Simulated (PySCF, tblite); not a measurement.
# C₃H₆OSr (+2), an ion with solvent molecules: infrared bands, NMR shifts, interaction energy and spin-spin couplings, part 3 of 3

tblite 0.8.0 and PySCF 2.14.0. Atoms count from 0, parts from 1.

## 8. Counterpoise and decomposition: PBE-D3(BJ)/def2-TZVP

Job settings and geometry (Å):

```
{"job": {"kind": "inter", "xc": "PBE", "basis": "def2-TZVP", "disp": "d3bj"}, "charge": 2, "multiplicity": 1, "parts": [{"atoms": "0-0", "charge": 2, "multiplicity": 1}, {"atoms": "1-10", "charge": 0, "multiplicity": 1}]}
Sr    -0.846571    -3.708168    -1.057079
C      0.774262    -0.573835    -3.745984
C      0.243924    -1.941423    -3.892315
C      0.168995    -2.562632    -5.227512
O     -0.146914    -2.578714    -2.878588
H      0.439204     0.071458    -4.573226
H      1.875110    -0.634309    -3.853409
H      0.536924    -0.125471    -2.773811
H      0.055661    -3.652653    -5.183149
H     -0.717866    -2.135440    -5.736045
H      1.029197    -2.276791    -5.851897
```

Level: PBE-D3(BJ)/def2-TZVP interaction energy, counterpoise and uncorrected, gas phase.

Standard output:

```text
part 1, own basis, geometry of the cluster
coarse grid: 8088 points
cycle   1  E = -30.0529028856  dE = -9.632e-01  |g| = 2.161e-01  |ddm| = 2.531e+00
cycle   2  E = -30.0625065106  dE = -9.604e-03  |g| = 7.693e-02  |ddm| = 5.473e-01
cycle   3  E = -30.0639211475  dE = -1.415e-03  |g| = 6.927e-04  |ddm| = 1.309e-01
cycle   4  E = -30.0639212639  dE = -1.163e-07  |g| = 7.489e-06  |ddm| = 1.229e-03
final grid: 14048 points
cycle   5  E = -30.0639213602  dE = -1.262e-11  |g| = 2.795e-06  |ddm| = 1.812e-05
converged SCF energy = -30.0639213602

part 2, own basis, geometry of the cluster
coarse grid: 8064 points
cycle   1  E = -192.8142870021  dE =  3.204e-01  |g| = 9.285e-01  |ddm| = 2.239e+00
cycle   2  E = -191.3501024650  dE =  1.464e+00  |g| = 2.624e+00  |ddm| = 4.506e+01
cycle   3  E = -192.9504561485  dE = -1.600e+00  |g| = 4.222e-01  |ddm| = 4.445e+01
cycle   4  E = -192.9873809258  dE = -3.692e-02  |g| = 1.722e-01  |ddm| = 4.199e-01
cycle   5  E = -192.9937599086  dE = -6.379e-03  |g| = 2.702e-02  |ddm| = 1.719e-01
cycle   6  E = -192.9939429936  dE = -1.831e-04  |g| = 1.101e-02  |ddm| = 8.234e-02
cycle   7  E = -192.9939698701  dE = -2.688e-05  |g| = 1.882e-03  |ddm| = 1.314e-02
cycle   8  E = -192.9939705841  dE = -7.140e-07  |g| = 4.302e-04  |ddm| = 4.952e-03
final grid: 77064 points
cycle   9  E = -192.9838472013  dE = -2.095e-05  |g| = 1.801e-02  |ddm| = 6.132e-02
cycle  10  E = -192.9833392435  dE =  5.080e-04  |g| = 5.378e-02  |ddm| = 6.449e-02
cycle  11  E = -192.9839033892  dE = -5.641e-04  |g| = 6.046e-03  |ddm| = 6.428e-02
cycle  12  E = -192.9839112710  dE = -7.882e-06  |g| = 6.123e-04  |ddm| = 1.109e-02
cycle  13  E = -192.9839113620  dE = -9.104e-08  |g| = 8.288e-05  |ddm| = 6.052e-04
cycle  14  E = -192.9839113637  dE = -1.663e-09  |g| = 2.483e-05  |ddm| = 7.685e-05
cycle  15  E = -192.9839113638  dE = -1.340e-10  |g| = 6.857e-06  |ddm| = 6.481e-05
converged SCF energy = -192.9839113638

part 1, own basis, relaxed alone: E = -30.0639213602 (as before)

part 2, own basis, relaxed alone
coarse grid: 8064 points
cycle   1  E = -192.8298568968  dE =  3.225e-01  |g| = 9.030e-01  |ddm| = 2.251e+00
cycle   2  E = -191.8207157858  dE =  1.009e+00  |g| = 2.305e+00  |ddm| = 2.933e+01
cycle   3  E = -192.9587751336  dE = -1.138e+00  |g| = 3.963e-01  |ddm| = 2.852e+01
cycle   4  E = -192.9929121220  dE = -3.414e-02  |g| = 1.174e-01  |ddm| = 3.461e-01
cycle   5  E = -192.9960018789  dE = -3.090e-03  |g| = 1.572e-02  |ddm| = 1.520e-01
cycle   6  E = -192.9960664593  dE = -6.458e-05  |g| = 4.658e-03  |ddm| = 4.607e-02
cycle   7  E = -192.9960713352  dE = -4.876e-06  |g| = 1.369e-03  |ddm| = 1.013e-02
final grid: 77064 points
cycle   8  E = -192.9875562789  dE = -2.236e-05  |g| = 1.745e-02  |ddm| = 5.722e-02
cycle   9  E = -192.9871761332  dE =  3.801e-04  |g| = 4.752e-02  |ddm| = 6.651e-02
cycle  10  E = -192.9876088314  dE = -4.327e-04  |g| = 5.525e-03  |ddm| = 6.235e-02
cycle  11  E = -192.9876152061  dE = -6.375e-06  |g| = 5.775e-04  |ddm| = 9.086e-03
cycle  12  E = -192.9876152875  dE = -8.139e-08  |g| = 9.390e-05  |ddm| = 8.834e-04
cycle  13  E = -192.9876152900  dE = -2.446e-09  |g| = 2.784e-05  |ddm| = 2.190e-04
cycle  14  E = -192.9876152901  dE = -1.674e-10  |g| = 8.396e-06  |ddm| = 5.231e-05
converged SCF energy = -192.9876152901

cluster
final grid: 91112 points
cycle   1  E = -223.1192557582  dE = -3.052e-02  |g| = 4.590e-01  |ddm| = 2.447e+00
cycle   2  E = -222.7596026894  dE =  3.597e-01  |g| = 1.416e+00  |ddm| = 1.564e+00
cycle   3  E = -223.1732318491  dE = -4.136e-01  |g| = 1.155e-01  |ddm| = 9.291e-01
cycle   4  E = -223.1767210283  dE = -3.489e-03  |g| = 3.405e-02  |ddm| = 1.606e-01
cycle   5  E = -223.1769272310  dE = -2.062e-04  |g| = 1.530e-02  |ddm| = 2.995e-02
cycle   6  E = -223.1769846251  dE = -5.739e-05  |g| = 3.652e-03  |ddm| = 1.265e-02
cycle   7  E = -223.1769878812  dE = -3.256e-06  |g| = 1.094e-03  |ddm| = 3.257e-03
cycle   8  E = -223.1769881348  dE = -2.536e-07  |g| = 2.581e-04  |ddm| = 6.755e-04
cycle   9  E = -223.1769881498  dE = -1.496e-08  |g| = 2.457e-05  |ddm| = 1.880e-04
cycle  10  E = -223.1769881499  dE = -1.342e-10  |g| = 8.194e-06  |ddm| = 3.793e-05
converged SCF energy = -223.1769881499

part 1 in the basis of the cluster
final grid: 91112 points
cycle   1  E = -30.0639233989  dE = -2.130e-06  |g| = 4.139e-05  |ddm| = 2.405e-02
cycle   2  E = -30.0639233992  dE = -2.726e-10  |g| = 2.193e-05  |ddm| = 6.983e-05
converged SCF energy = -30.0639233992

part 2 in the basis of the cluster
final grid: 91112 points
cycle   1  E = -192.9848187006  dE = -9.164e-04  |g| = 7.278e-03  |ddm| = 5.727e-01
cycle   2  E = -192.9847644441  dE =  5.426e-05  |g| = 1.856e-02  |ddm| = 4.579e-02
cycle   3  E = -192.9848271772  dE = -6.273e-05  |g| = 3.694e-03  |ddm| = 2.503e-02
cycle   4  E = -192.9848302154  dE = -3.038e-06  |g| = 3.194e-04  |ddm| = 2.279e-03
cycle   5  E = -192.9848302403  dE = -2.490e-08  |g| = 1.280e-04  |ddm| = 9.445e-04
cycle   6  E = -192.9848302453  dE = -4.936e-09  |g| = 2.040e-05  |ddm| = 2.398e-04
cycle   7  E = -192.9848302454  dE = -8.851e-11  |g| = 6.399e-06  |ddm| = 1.626e-05
converged SCF energy = -192.9848302454

Interaction energy (kcal/mol)
  counterpoise      -82.300
  uncorrected       -82.883
  dispersion part    -1.831
  deformation         2.314
  binding           -79.986

Decomposition of the uncorrected value (kcal/mol)
  electrostatic     -61.148
  Pauli              35.474
  orbital           -55.377
  dispersion         -1.831

Charge of each part in the cluster: 1.855 0.145
```

It took 2 min on 1 thread of Intel Xeon at 2.50GHz, shared host; peak memory 0.55 GiB.

In short: -82.30 kcal/mol with counterpoise, basis-set superposition error 0.58.

## 9. Counterpoise and decomposition: B97-D3(BJ)/6-31G Sr:def2-SVP

Settings changed since step 8:

```diff
@@ -1,2 +1,2 @@
-{"job": {"kind": "inter", "xc": "PBE", "basis": "def2-TZVP", "disp": "d3bj"}, "charge": 2, "multiplicity": 1, "parts": [{"atoms": "0-0", "charge": 2, "multiplicity": 1}, {"atoms": "1-10", "charge": 0, "multiplicity": 1}]}
+{"job": {"kind": "inter", "xc": "B97-D3(BJ)", "basis": {"default": "6-31G", "Sr": "def2-SVP"}, "grid": 1, "scf": {"conv": 1e-06}}, "charge": 2, "multiplicity": 1, "parts": [{"atoms": "0-0", "charge": 2, "multiplicity": 1}, {"atoms": "1-10", "charge": 0, "multiplicity": 1}]}
 Sr    -0.846571    -3.708168    -1.057079
```

Level: B97-D3(BJ)/6-31G Sr:def2-SVP interaction energy, counterpoise and uncorrected, gas phase.

Standard output:

```text
part 1, own basis, geometry of the cluster
final grid: 8088 points
cycle   1  E = -29.0854632392  dE = -1.025e+01  |g| = 1.844e+00  |ddm| = 3.372e+00
cycle   2  E = -30.0847084750  dE = -9.992e-01  |g| = 3.498e-01  |ddm| = 3.067e+00
cycle   3  E = -30.1316487593  dE = -4.694e-02  |g| = 1.581e-02  |ddm| = 7.056e-01
cycle   4  E = -30.1317391437  dE = -9.038e-05  |g| = 2.489e-05  |ddm| = 2.966e-02
cycle   5  E = -30.1317391439  dE = -1.830e-10  |g| = 2.635e-07  |ddm| = 4.588e-05
converged SCF energy = -30.1317391439

part 2, own basis, geometry of the cluster
final grid: 35552 points
cycle   1  E = -192.7635400066  dE =  3.897e-01  |g| = 9.381e-01  |ddm| = 2.866e+00
cycle   2  E = -191.4103842090  dE =  1.353e+00  |g| = 2.492e+00  |ddm| = 8.497e+00
cycle   3  E = -192.9339884385  dE = -1.524e+00  |g| = 3.333e-01  |ddm| = 7.877e+00
cycle   4  E = -192.9592658550  dE = -2.528e-02  |g| = 1.391e-01  |ddm| = 5.006e-01
cycle   5  E = -192.9638963749  dE = -4.631e-03  |g| = 1.891e-02  |ddm| = 1.155e-01
cycle   6  E = -192.9640006683  dE = -1.043e-04  |g| = 3.249e-03  |ddm| = 2.978e-02
cycle   7  E = -192.9640030376  dE = -2.369e-06  |g| = 9.391e-04  |ddm| = 6.568e-03
cycle   8  E = -192.9640032710  dE = -2.333e-07  |g| = 1.853e-04  |ddm| = 1.445e-03
converged SCF energy = -192.9640032710

part 1, own basis, relaxed alone: E = -30.1317391439 (as before)

part 2, own basis, relaxed alone
final grid: 35552 points
cycle   1  E = -192.7812568176  dE =  3.908e-01  |g| = 9.090e-01  |ddm| = 2.876e+00
cycle   2  E = -191.7793196943  dE =  1.002e+00  |g| = 2.248e+00  |ddm| = 6.490e+00
cycle   3  E = -192.9379932516  dE = -1.159e+00  |g| = 3.193e-01  |ddm| = 5.830e+00
cycle   4  E = -192.9626370990  dE = -2.464e-02  |g| = 9.755e-02  |ddm| = 4.316e-01
cycle   5  E = -192.9649175485  dE = -2.280e-03  |g| = 1.557e-02  |ddm| = 8.164e-02
cycle   6  E = -192.9649794140  dE = -6.187e-05  |g| = 4.260e-03  |ddm| = 1.681e-02
cycle   7  E = -192.9649846375  dE = -5.224e-06  |g| = 4.687e-04  |ddm| = 9.767e-03
cycle   8  E = -192.9649847044  dE = -6.693e-08  |g| = 8.968e-05  |ddm| = 9.410e-04
converged SCF energy = -192.9649847044

cluster
final grid: 43640 points
cycle   1  E = -223.1821591100  dE = -3.586e-02  |g| = 4.121e-01  |ddm| = 1.965e+00
cycle   2  E = -222.8349723302  dE =  3.472e-01  |g| = 1.342e+00  |ddm| = 1.689e+00
cycle   3  E = -223.2298140874  dE = -3.948e-01  |g| = 5.961e-02  |ddm| = 1.101e+00
cycle   4  E = -223.2312216933  dE = -1.408e-03  |g| = 2.652e-02  |ddm| = 1.462e-01
cycle   5  E = -223.2313878599  dE = -1.662e-04  |g| = 7.307e-03  |ddm| = 2.689e-02
cycle   6  E = -223.2314027660  dE = -1.491e-05  |g| = 9.055e-04  |ddm| = 8.671e-03
cycle   7  E = -223.2314029885  dE = -2.225e-07  |g| = 1.981e-04  |ddm| = 1.243e-03
converged SCF energy = -223.2314029885

part 1 in the basis of the cluster
final grid: 43640 points
cycle   1  E = -30.1317626051  dE = -2.354e-05  |g| = 5.399e-04  |ddm| = 2.535e-02
cycle   2  E = -30.1317626765  dE = -7.142e-08  |g| = 2.861e-04  |ddm| = 1.169e-03
converged SCF energy = -30.1317626765

part 2 in the basis of the cluster
final grid: 43640 points
cycle   1  E = -192.9702454096  dE = -6.225e-03  |g| = 3.579e-02  |ddm| = 3.888e-01
cycle   2  E = -192.9686945671  dE =  1.551e-03  |g| = 9.345e-02  |ddm| = 1.514e-01
cycle   3  E = -192.9704598992  dE = -1.765e-03  |g| = 1.559e-02  |ddm| = 1.074e-01
cycle   4  E = -192.9705202176  dE = -6.032e-05  |g| = 1.172e-03  |ddm| = 1.450e-02
cycle   5  E = -192.9705206081  dE = -3.905e-07  |g| = 2.471e-04  |ddm| = 2.682e-03
converged SCF energy = -192.9705206081

Interaction energy (kcal/mol)
  counterpoise      -84.593
  uncorrected       -88.686
  dispersion part    -3.569
  deformation         0.566
  binding           -84.027

Decomposition of the uncorrected value (kcal/mol)
  electrostatic     -61.582
  Pauli              29.865
  orbital           -53.401
  dispersion         -3.569

Charge of each part in the cluster: 1.870 0.130
```

It took 15 s on 1 thread of Intel Xeon at 2.50GHz, shared host; peak memory 0.34 GiB.

In short: -84.59 kcal/mol with counterpoise, basis-set superposition error 4.09.

## 10. Counterpoise and decomposition: revPBE/def2-SVPD

Job settings and geometry (Å):

```
{"job": {"kind": "inter", "xc": "revPBE", "basis": "def2-SVPD", "scf": {"guess": "random", "max_cycle": 60}}, "charge": 2, "multiplicity": 1, "parts": [{"atoms": "0-0", "charge": 2, "multiplicity": 1}, {"atoms": "1-10", "charge": 0, "multiplicity": 1}]}
Sr    -0.846571    -3.708168    -1.057079
C      0.774262    -0.573835    -3.745984
C      0.243924    -1.941423    -3.892315
C      0.168995    -2.562632    -5.227512
O     -0.146914    -2.578714    -2.878588
H      0.439204     0.071458    -4.573226
H      1.875110    -0.634309    -3.853409
H      0.536924    -0.125471    -2.773811
H      0.055661    -3.652653    -5.183149
H     -0.717866    -2.135440    -5.736045
H      1.029197    -2.276791    -5.851897
```

Level: revPBE/def2-SVPD interaction energy, counterpoise and uncorrected, gas phase.

Standard output:

```text
part 1, own basis, geometry of the cluster
start from random orthonormal orbitals
final grid: 14048 points
cycle   1  E = -29.8623485996  dE = -1.773e+01  |g| = 7.418e-01  |ddm| = 1.694e+01
cycle   2  E = -30.0792889179  dE = -2.169e-01  |g| = 1.626e-01  |ddm| = 2.364e+00
cycle   3  E = -30.0882371222  dE = -8.948e-03  |g| = 1.208e-02  |ddm| = 3.456e-01
cycle   4  E = -30.0882878545  dE = -5.073e-05  |g| = 1.776e-03  |ddm| = 1.581e-02
cycle   5  E = -30.0882889729  dE = -1.118e-06  |g| = 3.259e-05  |ddm| = 3.522e-03
cycle   6  E = -30.0882889733  dE = -3.712e-10  |g| = 2.867e-07  |ddm| = 7.637e-05
converged SCF energy = -30.0882889733

part 2, own basis, geometry of the cluster
start from random orthonormal orbitals
final grid: 77064 points
cycle   1  E = -160.4152041186  dE = -1.298e+02  |g| = 7.706e+00  |ddm| = 3.628e+03
cycle   2  E = -139.2899599885  dE =  2.113e+01  |g| = 7.565e+00  |ddm| = 3.724e+02
cycle   3  E = -171.4929071473  dE = -3.220e+01  |g| = 5.801e+00  |ddm| = 3.963e+02
cycle   4  E = -182.4291675181  dE = -1.094e+01  |g| = 5.276e+00  |ddm| = 3.366e+01
cycle   5  E = -192.7012235765  dE = -1.027e+01  |g| = 1.015e+00  |ddm| = 2.305e+01
cycle   6  E = -192.5749379743  dE =  1.263e-01  |g| = 1.291e+00  |ddm| = 2.861e+00
cycle   7  E = -192.9158050610  dE = -3.409e-01  |g| = 4.643e-01  |ddm| = 1.477e+00
cycle   8  E = -192.9607060700  dE = -4.490e-02  |g| = 1.681e-01  |ddm| = 7.116e-01
cycle   9  E = -192.9657259061  dE = -5.020e-03  |g| = 6.965e-02  |ddm| = 2.212e-01
cycle  10  E = -192.9669714029  dE = -1.245e-03  |g| = 8.764e-03  |ddm| = 9.953e-02
cycle  11  E = -192.9669914142  dE = -2.001e-05  |g| = 2.078e-03  |ddm| = 2.188e-02
cycle  12  E = -192.9669924913  dE = -1.077e-06  |g| = 6.482e-04  |ddm| = 5.692e-03
cycle  13  E = -192.9669925975  dE = -1.061e-07  |g| = 1.931e-04  |ddm| = 1.278e-03
cycle  14  E = -192.9669926067  dE = -9.198e-09  |g| = 5.230e-05  |ddm| = 3.723e-04
cycle  15  E = -192.9669926074  dE = -7.291e-10  |g| = 1.462e-05  |ddm| = 9.672e-05
converged SCF energy = -192.9669926074

part 1, own basis, relaxed alone: E = -30.0882889733 (as before)

part 2, own basis, relaxed alone
start from random orthonormal orbitals
final grid: 77064 points
cycle   1  E = -160.0740482884  dE = -1.291e+02  |g| = 7.726e+00  |ddm| = 3.705e+03
cycle   2  E = -138.5666089746  dE =  2.151e+01  |g| = 7.741e+00  |ddm| = 3.025e+02
cycle   3  E = -171.1612672513  dE = -3.259e+01  |g| = 5.309e+00  |ddm| = 3.185e+02
cycle   4  E = -175.8828662696  dE = -4.722e+00  |g| = 6.685e+00  |ddm| = 3.351e+01
cycle   5  E = -192.4729711250  dE = -1.659e+01  |g| = 1.354e+00  |ddm| = 1.984e+01
cycle   6  E = -192.3309053846  dE =  1.421e-01  |g| = 1.564e+00  |ddm| = 3.576e+00
cycle   7  E = -192.9034612735  dE = -5.726e-01  |g| = 5.690e-01  |ddm| = 2.048e+00
cycle   8  E = -192.9531252638  dE = -4.966e-02  |g| = 2.584e-01  |ddm| = 7.014e-01
cycle   9  E = -192.9687004218  dE = -1.558e-02  |g| = 8.136e-02  |ddm| = 4.345e-01
cycle  10  E = -192.9701059463  dE = -1.406e-03  |g| = 2.681e-02  |ddm| = 1.338e-01
cycle  11  E = -192.9702985689  dE = -1.926e-04  |g| = 3.866e-03  |ddm| = 3.806e-02
cycle  12  E = -192.9703021435  dE = -3.575e-06  |g| = 7.231e-04  |ddm| = 5.749e-03
cycle  13  E = -192.9703022982  dE = -1.547e-07  |g| = 1.040e-04  |ddm| = 1.695e-03
cycle  14  E = -192.9703023010  dE = -2.845e-09  |g| = 2.001e-05  |ddm| = 2.240e-04
cycle  15  E = -192.9703023011  dE = -1.012e-10  |g| = 5.663e-06  |ddm| = 4.426e-05
converged SCF energy = -192.9703023011

cluster
start from random orthonormal orbitals
final grid: 91112 points
cycle   1  E = -190.4860793887  dE = -1.542e+02  |g| = 7.915e+00  |ddm| = 6.054e+03
cycle   2  E = -167.5838696126  dE =  2.290e+01  |g| = 7.832e+00  |ddm| = 4.398e+02
cycle   3  E = -201.9163610251  dE = -3.433e+01  |g| = 4.773e+00  |ddm| = 4.876e+02
cycle   4  E = -182.2838768707  dE =  1.963e+01  |g| = 9.889e+00  |ddm| = 3.909e+01
cycle   5  E = -219.9153547832  dE = -3.763e+01  |g| = 3.534e+00  |ddm| = 3.168e+01
cycle   6  E = -221.9450448996  dE = -2.030e+00  |g| = 2.160e+00  |ddm| = 5.760e+00
cycle   7  E = -222.2033856622  dE = -2.583e-01  |g| = 1.848e+00  |ddm| = 3.902e+00
cycle   8  E = -223.1177132578  dE = -9.143e-01  |g| = 4.865e-01  |ddm| = 3.001e+00
cycle   9  E = -223.1366322739  dE = -1.892e-02  |g| = 3.822e-01  |ddm| = 8.591e-01
cycle  10  E = -223.1751179857  dE = -3.849e-02  |g| = 1.085e-01  |ddm| = 5.442e-01
cycle  11  E = -223.1767240479  dE = -1.606e-03  |g| = 6.948e-02  |ddm| = 1.728e-01
cycle  12  E = -223.1780350717  dE = -1.311e-03  |g| = 1.398e-02  |ddm| = 1.316e-01
cycle  13  E = -223.1780831906  dE = -4.812e-05  |g| = 3.869e-03  |ddm| = 2.573e-02
cycle  14  E = -223.1780873850  dE = -4.194e-06  |g| = 9.031e-04  |ddm| = 7.857e-03
cycle  15  E = -223.1780875735  dE = -1.885e-07  |g| = 1.559e-04  |ddm| = 1.777e-03
cycle  16  E = -223.1780875794  dE = -5.831e-09  |g| = 4.395e-05  |ddm| = 3.647e-04
cycle  17  E = -223.1780875799  dE = -5.064e-10  |g| = 7.559e-06  |ddm| = 9.066e-05
converged SCF energy = -223.1780875799

part 1 in the basis of the cluster
final grid: 91112 points
cycle   1  E = -30.0883749106  dE = -8.597e-05  |g| = 1.251e-03  |ddm| = 5.614e-01
cycle   2  E = -30.0883753064  dE = -3.958e-07  |g| = 5.985e-04  |ddm| = 1.239e-02
cycle   3  E = -30.0883754121  dE = -1.057e-07  |g| = 8.829e-05  |ddm| = 4.403e-03
cycle   4  E = -30.0883754145  dE = -2.336e-09  |g| = 1.399e-06  |ddm| = 5.699e-04
cycle   5  E = -30.0883754145  dE = -4.405e-13  |g| = 3.175e-08  |ddm| = 7.337e-06
converged SCF energy = -30.0883754145

part 2 in the basis of the cluster
final grid: 91112 points
cycle   1  E = -192.9675471235  dE = -5.625e-04  |g| = 9.015e-04  |ddm| = 9.785e-01
cycle   2  E = -192.9675468985  dE =  2.250e-07  |g| = 1.370e-03  |ddm| = 6.121e-03
cycle   3  E = -192.9675472376  dE = -3.391e-07  |g| = 6.911e-04  |ddm| = 1.957e-03
cycle   4  E = -192.9675473219  dE = -8.433e-08  |g| = 2.068e-04  |ddm| = 7.181e-04
cycle   5  E = -192.9675473316  dE = -9.670e-09  |g| = 2.158e-05  |ddm| = 2.463e-04
cycle   6  E = -192.9675473317  dE = -1.114e-10  |g| = 4.890e-06  |ddm| = 4.412e-05
converged SCF energy = -192.9675473317

Interaction energy (kcal/mol)
  counterpoise      -76.660
  uncorrected       -77.067
  dispersion part     0.000
  deformation         2.077
  binding           -74.583

Decomposition of the uncorrected value (kcal/mol)
  electrostatic     -62.868
  Pauli              39.088
  orbital           -53.287
  dispersion          0.000

Charge of each part in the cluster: 1.863 0.137
```

Run time: 1.8 min. Hardware: 1 thread of Intel Xeon at 2.50GHz, shared host; peak memory 0.51 GiB.

Despite a poor start guess, the SCF converged in each of its 6 runs, the longest in 17 cycles.

The parts alone are integrated on their own grids, so at these settings the uncorrected value doesn't follow from the printed totals.

In short: -76.66 kcal/mol with counterpoise, basis-set superposition error 0.41.

## 11. Side by side

Energies in kcal/mol, with wall time:

```
                         run  counterpoise  BSSE  electrostatic  Pauli  orbital  dispersion     time
       PBE0-D3(BJ)/def2-TZVP        -82.04  0.44         -63.08  34.27   -51.72       -1.96     95 s
        PBE-D3(BJ)/def2-TZVP        -82.30  0.58         -61.15  35.47   -55.38       -1.83    2 min
B97-D3(BJ)/6-31G Sr:def2-SVP        -84.59  4.09         -61.58  29.87   -53.40       -3.57     15 s
            revPBE/def2-SVPD        -76.66  0.41         -62.87  39.09   -53.29           –  1.8 min
```

## 12. Results

What follows sums up all 3 parts.

| quantity | value |
| --- | --- |
| binding energy (GFN1-xTB) | -125.6 kcal/mol (rough: tight binding is poor for bare ions) |
| strongest single infrared mode (GFN1-xTB) | 1532 cm⁻¹ |
| point group | C2 |
| rotational constants (main isotopes) | 8.64, 1.02, 0.92 GHz |
| ¹³C shifts against TMS (PBE0/def2-SVP+pcSseg-1, means over atoms taken as alike) | 264.8, 39.0 ppm |
| ¹H shifts against TMS (PBE0/def2-SVP+pcSseg-1, means over atoms taken as alike) | 4.05, 3.55, 2.65 ppm |
| ¹⁷O shifts against H2O (PBE0/def2-SVP+pcSseg-1) | 476.6 ppm |
| largest proton shift on binding | H5, +1.91 ppm |
| interaction energy, counterpoise (PBE0-D3(BJ)/def2-TZVP) | -82.04 kcal/mol |
| superposition error | 0.44 kcal/mol |
| binding energy (with deformation) | -78.77 kcal/mol |
| ΔG of binding, 298 K, 1 atm (xTB thermal terms) | -72.4 kcal/mol |
| largest coupling of the table (B3LYP/def2-TZVP+pcJ-1) | ¹J(C,H) C1–H7, 146.8 Hz |
| range of the interaction energy over the runs of this table | -84.59 to -76.66 kcal/mol |

In words: On relaxing, metal atoms bound new neighbours (Sr0–O4). At its xTB geometry the search ends with the contact Sr0···O4 (bond, 2.12 Å); 4 starts can't prove it the lowest minimum. A later relaxation moves these distances. No mode is imaginary at GFN1-xTB; the softest lies at 80 cm⁻¹. Over 5 steps the energy fell by 0.171 eV; of the close pairs, Sr0–O4 changed most, 2.138 to 2.255 Å. No frequency check was run at this level, so the end point may be a saddle. At PBE0/def2-SVP+pcSseg-1: Shielding is most anisotropic at O4 (span 414 ppm, paramagnetic term -546 ppm). On binding (GIAO PBE0/pcSseg-1 Sr:def2-SVP NMR shielding, core potentials from Rb on, gas phase), H5 moves most among the protons, 1.91 ppm downfield. With harmonic xTB thermal terms the free energy of binding in the gas phase is about -72.4 kcal/mol; soft modes make that rough. Tight binding gave -125.6 kcal/mol, far from this level. The interaction energy runs from -84.59 (B97-D3(BJ)/6-31G Sr:def2-SVP) to -76.66 kcal/mol (revPBE/def2-SVPD). Some runs hold a dispersion term and some don't. Outside the core-level steps, atoms from Rb on carry core potentials, lighter ones are non-relativistic, and spin-orbit coupling is left out. Spin-orbit coupling is left out, which matters for shieldings and couplings at and beside the heavy atoms.
